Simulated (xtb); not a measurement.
# GFN2-xTB (ALPB cs2) run of C3H4FNS (SMILES CN=C=C(F)S)

Aim: the bond dissociation energy of C3H4FNS at GFN2-xTB (ALPB cs2), from 3 runs. 

The calculation is run with xtb 6.7.1 later snapshot.

## (1) The structure to begin with

C3H4FNS: 10 atoms, total charge 0, spin state singlet. As SMILES, `CN=C=C(F)S`. The shape is that of a GFN2-xTB optimisation. This is one conformer, not always the lowest. The run starts from this shape.

Bond lengths: C1–N2 1.424 Å, N2–C3 1.209 Å, C3–C4 1.307 Å, C4–F5 1.358 Å, C4–S6 1.772 Å, C1–H7 1.091 Å, C1–H8 1.091 Å, C1–H9 1.093 Å, S6–H10 1.339 Å. Some angles: C1–N2–C3 130.8°, N2–C3–C4 167.3°, C3–C4–F5 122.8°, C3–C4–S6 120.0°, F5–C4–S6 116.9°, N2–C1–H7 107.5°, N2–C1–H8 107.3°, N2–C1–H9 114.0°, C4–S6–H10 96.9°, H7–C1–H8 108.0°.

## (2) An optimisation with harmonic vibrations at GFN2-xTB (ALPB cs2)

File input.inp:

```
$chrg 0
$spin 0
$end
```

File start.xyz:

```xyz
10

C     -0.10665000    -1.63029000     1.23805000
N     -0.57832000    -0.79005000     0.18893000
C     -0.01308000     0.06373000    -0.45375000
C      0.32997000     1.08398000    -1.19442000
F      0.88112000     0.94636000    -2.42823000
S      0.24876000     2.72602000    -0.53242000
H     -0.24427000    -2.66368000     0.91807000
H     -0.74644000    -1.45827000     2.10442000
H      0.93864000    -1.46046000     1.50818000
H     -0.70973000     3.18267000    -1.34884000
```

The run is started by

```
$ xtb start.xyz --alpb cs2 --gfn 2 --input input.inp --ohess --parallel 1 > start.out 2> xtb.err
```

Log:

```text
* xtb version 6.7.1
   ID    Z sym.   atoms
    1    6 C      1, 3, 4
    2    7 N      2
    3    9 F      5
    4   16 S      6
    5    1 H      7-10

           -------------------------------------------------
          |                Calculation Setup                |
           -------------------------------------------------

          program call               : xtb start.xyz --alpb cs2 --gfn 2 --input input.inp --ohess --parallel 1
          coordinate file            : start.xyz
          omp threads                :                     1

           -------------------------------------------------
          |                 G F N 2 - x T B                 |
           -------------------------------------------------

      * Hamiltonian:
        H0-scaling (s, p, d)           1.850000    2.230000    2.230000
        zeta-weighting                 0.500000
      * Dispersion:
        s8                             2.700000
        a1                             0.520000
        a2                             5.000000
        s9                             5.000000
      * Repulsion:
        kExp                           1.500000    1.000000
        rExp                           1.000000
      * Coulomb:
        alpha                          2.000000
        third order                    shell-resolved
        anisotropic                    true
        a3                             3.000000
        a5                             4.000000
        cn-shift                       1.200000
        cn-exp                         4.000000
        max-rad                        5.000000

      * Solvation model:               ALPB
        Solvent                        cs2
        Parameter file                 internal GFN2-xTB/ALPB
        Dielectric constant                2.6400E+00
        Reference state                gsolv [1 M gas/solution]
        Free energy shift                  4.9805E-03 Eh       3.1253E+00 kcal/mol
        Temperature                        2.9815E+02 K
        Density                            1.2600E+00 kg/L
        Solvent mass                       7.6140E+01 g/mol
        Interaction kernel             P16
        Born radius scaling (c1)           1.3548E+00
        Born radii integrator          GBOBC
        Born offset                        0.0000E+00 a0       0.0000E+00 AA
        H-bond correction              false
        Ion screening                  false
        Surface tension                    1.0000E-05 Eh       1.5569E+01 dyn/cm
        Grid points                               230 per atom

          ...................................................
          :                      SETUP                      :
          :.................................................:
          :  # basis functions                  34          :
          :  # atomic orbitals                  33          :
          :  # shells                           17          :
          :  # electrons                        34          :
          :  max. iterations                   250          :
          :  Hamiltonian                  GFN2-xTB          :
          :  restarted?                      false          :
          :  GBSA solvation                   true          :
          :  PC potential                    false          :
          :  electronic temp.          300.0000000     K    :
          :  accuracy                    1.0000000          :
          :  -> integral cutoff          0.2500000E+02      :
          :  -> integral neglect         0.1000000E-07      :
          :  -> SCF convergence          0.1000000E-05 Eh   :
          :  -> wf. convergence          0.1000000E-03 e    :
          :  Broyden damping             0.4000000          :
          :  net charge                          0          :
          :  unpaired electrons                  0          :
          ...................................................

 iter      E             dE          RMSdq      gap      omega  full diag
   1    -19.4891474 -0.194891E+02  0.505E+00    3.31       0.0  T
   2    -19.5078103 -0.186629E-01  0.301E+00    3.08       1.0  T
   3    -19.5041689  0.364139E-02  0.148E+00    3.04       1.0  T
[... 7 lines of this table left out ...]
  11    -19.5158887 -0.114052E-08  0.305E-04    2.95     103.7  T

   *** convergence criteria satisfied after 11 iterations ***

         #    Occupation            Energy/Eh            Energy/eV
      -------------------------------------------------------------
         1        2.0000           -0.8251444             -22.4533
       ...           ...                  ...                  ...
        11        2.0000           -0.5252386             -14.2925
        12        2.0000           -0.4990821             -13.5807
        13        2.0000           -0.4828191             -13.1382
[... 8 lines of this table left out ...]
        22                         -0.0226498              -0.6163
       ...                                ...                  ...
        33                          1.0795065              29.3749
      -------------------------------------------------------------
                  HL-Gap            0.1084057 Eh            2.9499 eV
             Fermi-level           -0.3245702 Eh           -8.8320 eV

[... 12 lines left out ...]
         :: total energy             -19.301438571753 Eh    ::
[... 38 lines left out ...]
          :   energy convergence         0.5000000E-05 Eh   :
          :   grad. convergence          0.1000000E-02 Eh/α :
[... 26 lines left out ...]
 * total energy  :   -19.3014386 Eh     change       -0.2967226E-10 Eh
[... 18 lines left out ...]
 * total energy  :   -19.3014797 Eh     change       -0.4108638E-04 Eh
[... 18 lines left out ...]
 * total energy  :   -19.3015060 Eh     change       -0.2630666E-04 Eh
[... 18 lines left out ...]
 * total energy  :   -19.3015152 Eh     change       -0.9264090E-05 Eh
[... 18 lines left out ...]
 * total energy  :   -19.3015224 Eh     change       -0.7172147E-05 Eh
[... 17 lines left out ...]
 * total energy  :   -19.3015245 Eh     change       -0.2097367E-05 Eh
[... 4 lines left out ...]
   *** GEOMETRY OPTIMIZATION CONVERGED AFTER 6 ITERATIONS ***
[... 2 lines left out ...]
 total energy gain   :        -0.0000859 Eh       -0.0539 kcal/mol
[... 15 lines left out ...]
 final structure:
[... 32 lines left out ...]
          |                Final Singlepoint                |
[... 18 lines left out ...]
          :  -> SCF convergence          0.1000000E-05 Eh   :
          :  -> wf. convergence          0.1000000E-03 e    :
[... 10 lines left out ...]
   *** convergence criteria satisfied after 3 iterations ***
[... 28 lines left out ...]
         :: total energy             -19.301524498737 Eh    ::
[... 29 lines left out ...]
writing file <hessian>, containing the non-mass-weighted Hessian matrix in atomic units (Eₕ/Bohr²).
[... 62 lines left out ...]
molecular dipole:
[... 20 lines left out ...]
     #   Z          #   Z                                           value/Å
     1   6          2   7                                         1.4229255 (max)
     2   7          3   6                                         1.2068868
     3   6          4   6                                         1.3080350
     1   6          7   1                                         1.0907234 (min)
     1   6          8   1                                         1.0907340
     1   6          9   1                                         1.0928528
     6  16         10   1                                         1.3387979

 * 4 distinct bonds (by element types)

   Z      Z             #   av. dist./Å        max./Å        min./Å
   1 H    6 C           3     1.0914367     1.0928528     1.0907234
   6 C    6 C           1     1.3080350     1.3080350     1.3080350
   6 C    7 N           2     1.3149061     1.4229255     1.2068868
   1 H   16 S           1     1.3387979     1.3387979     1.3387979

           -------------------------------------------------
          |               Frequency Printout                |
           -------------------------------------------------
 projected vibrational frequencies (cm⁻¹)
eigval :       -0.00    -0.00    -0.00    -0.00     0.00     0.00
eigval :       85.20   105.33   128.98   172.50   231.69   268.75
eigval :      305.48   442.24   498.99   614.32   848.33   936.50
eigval :     1004.23  1070.48  1109.84  1368.46  1422.82  1432.67
eigval :     1450.21  2180.31  2358.53  2961.85  2993.85  3006.54
 reduced masses (amu)
    1:     13.98    2:      6.82    3:      8.47    4:      8.29    5:      6.77    6:      7.85
    7:      3.99    8:      1.09    9:      1.71   10:      1.86   11:      6.25   12:      4.91
   13:     10.54   14:      6.41   15:     13.95   16:     10.46   17:      1.14   18:      5.56
   19:      7.10   20:      1.32   21:      1.46   22:      1.31   23:      2.38   24:      1.06
   25:      1.40   26:     11.95   27:      1.04   28:      1.07   29:      1.09   30:      1.05
 IR intensities (km·mol⁻¹)
    1:      0.94    2:      0.22    3:      0.84    4:      0.11    5:      0.63    6:      0.60
    7:      1.63    8:      1.29    9:     60.10   10:      7.91   11:     11.75   12:      8.46
   13:     18.63   14:     33.11   15:      1.88   16:      8.28   17:      4.80   18:     65.23
   19:    214.36   20:      0.14   21:     23.22   22:      2.26   23:     17.83   24:      7.28
   25:     59.95   26:    465.11   27:    117.59   28:     38.31   29:      3.77   30:      4.70
 Raman intensities (Ä⁴*amu⁻¹)
    1:      0.00    2:      0.00    3:      0.00    4:      0.00    5:      0.00    6:      0.00
    7:      0.00    8:      0.00    9:      0.00   10:      0.00   11:      0.00   12:      0.00
   13:      0.00   14:      0.00   15:      0.00   16:      0.00   17:      0.00   18:      0.00
   19:      0.00   20:      0.00   21:      0.00   22:      0.00   23:      0.00   24:      0.00
   25:      0.00   26:      0.00   27:      0.00   28:      0.00   29:      0.00   30:      0.00
 output can be read by thermo (or use thermo option).
 writing <g98.out> molden fake output.
 recommended (thermochemical) frequency scaling factor: 1.0
           -------------------------------------------------
          |             Thermodynamic Functions             |
Molecule has no symmetry elements
It seems to be the C1 point group
           -------------------------------------------------

c1  symmetry found (for desy threshold:  0.10E+00) used in thermo

          ...................................................
          :                      SETUP                      :
          :.................................................:
          :  # frequencies                          24      :
          :  # imaginary freq.                       0      :
          :  linear?                             false      :
          :  only rotor calc.                    false      :
          :  symmetry                               c1      :
          :  rotational number                       1      :
          :  scaling factor                  1.0000000      :
          :  rotor cutoff                   50.0000000 cm⁻¹ :
          :  imag. cutoff                  -20.0000000 cm⁻¹ :
          :.................................................:

    mode    ω/cm⁻¹     T·S(HO)/kcal·mol⁻¹    T·S(FR)/kcal·mol⁻¹   T·S(vib)
   ------------------------------------------------------------------------
       1     85.20    -1.12323 ( 89.40%)    -0.89844 ( 10.60%)    -1.09940
       2    105.33    -0.99978 ( 95.17%)    -0.83567 (  4.83%)    -0.99185
       3    128.98    -0.88287 ( 97.79%)    -0.77568 (  2.21%)    -0.88051
       4    172.50    -0.71798 ( 99.30%)    -0.68960 (  0.70%)    -0.71778
       5    231.69    -0.55630 ( 99.78%)    -0.60223 (  0.22%)    -0.55640
       6    268.75    -0.47831 ( 99.88%)    -0.55828 (  0.12%)    -0.47840
   ------------------------------------------------------------------------

   temp. (K)  partition function   enthalpy   heat capacity  entropy
                                   cal/mol     cal/K/mol   cal/K/mol   J/K/mol
 298.15  VIB   104.                 3160.697     18.731     19.721
         ROT  0.275E+06              888.727      2.981     27.871
         INT  0.287E+08             4049.424     21.712     47.592
         TR   0.330E+26             1481.212      4.968     39.867
         TOT                        5530.6366    26.6796    87.4593   365.9298

       T/K    H(0)-H(T)+PV         H(T)/Eh          T*S/Eh         G(T)/Eh
   ------------------------------------------------------------------------
    298.15    0.881363E-02    0.703198E-01    0.415547E-01    0.287651E-01
   ------------------------------------------------------------------------

         :::::::::::::::::::::::::::::::::::::::::::::::::::::
         ::                  THERMODYNAMIC                  ::
         :::::::::::::::::::::::::::::::::::::::::::::::::::::
         :: total free energy         -19.272759449332 Eh   ::
         ::.................................................::
         :: total energy              -19.301524499341 Eh   ::
         :: zero point energy           0.061506167636 Eh   ::
         :: G(RRHO) w/o ZPVE           -0.032741117627 Eh   ::
         :: G(RRHO) contrib.            0.028765050009 Eh   ::
         :::::::::::::::::::::::::::::::::::::::::::::::::::::

optimized geometry written to: xtbopt.xyz

           -------------------------------------------------
          | TOTAL ENERGY              -19.301524499341 Eh   |
          | TOTAL ENTHALPY            -19.231204701298 Eh   |
          | TOTAL FREE ENERGY         -19.272759449332 Eh   |
          | GRADIENT NORM               0.000627212090 Eh/α |
          | HOMO-LUMO GAP               2.959080676722 eV   |
           -------------------------------------------------

------------------------------------------------------------------------
------------------------------------------------------------------------
 total:
 * wall-time:     0 d,  0 h,  0 min,  0.222 sec
 *  cpu-time:     0 d,  0 h,  0 min,  0.222 sec
 * ratio c/w:     1.000 speedup
 SCF:
 * wall-time:     0 d,  0 h,  0 min,  0.005 sec
 *  cpu-time:     0 d,  0 h,  0 min,  0.005 sec
 * ratio c/w:     1.000 speedup
 ANC optimizer:
 * wall-time:     0 d,  0 h,  0 min,  0.023 sec
 *  cpu-time:     0 d,  0 h,  0 min,  0.023 sec
 * ratio c/w:     0.999 speedup
 analytical hessian:
 * wall-time:     0 d,  0 h,  0 min,  0.188 sec
 *  cpu-time:     0 d,  0 h,  0 min,  0.188 sec
 * ratio c/w:     1.000 speedup
```

Standard error:

```text
normal termination of xtb
```

It also wrote vibspectrum:

```text
$vibrational spectrum
#  mode     symmetry     wave number   IR intensity    selection rules
#                         cm**(-1)      (km*mol⁻¹)        IR
     1                      -0.00         0.00000          -
     2                      -0.00         0.00000          -
     3                      -0.00         0.00000          -
     4                      -0.00         0.00000          -
     5                       0.00         0.00000          -
     6                       0.00         0.00000          -
     7        a             85.20         1.62896         YES
     8        a            105.33         1.28959         YES
     9        a            128.98        60.10320         YES
    10        a            172.50         7.91349         YES
    11        a            231.69        11.74622         YES
    12        a            268.75         8.46115         YES
    13        a            305.48        18.63268         YES
    14        a            442.24        33.11349         YES
    15        a            498.99         1.88072         YES
    16        a            614.32         8.27992         YES
    17        a            848.33         4.80071         YES
    18        a            936.50        65.23230         YES
    19        a           1004.23       214.36211         YES
    20        a           1070.48         0.14267         YES
    21        a           1109.84        23.21542         YES
    22        a           1368.46         2.25701         YES
    23        a           1422.82        17.82571         YES
    24        a           1432.67         7.27504         YES
    25        a           1450.21        59.95069         YES
    26        a           2180.31       465.11372         YES
    27        a           2358.53       117.58738         YES
    28        a           2961.85        38.31411         YES
    29        a           2993.85         3.77361         YES
    30        a           3006.54         4.70137         YES
$end
```

Run time: 0.23 s. Hardware: 1 thread of Arm Neoverse V2, shared host.

(Continued in part 2 of 2.)
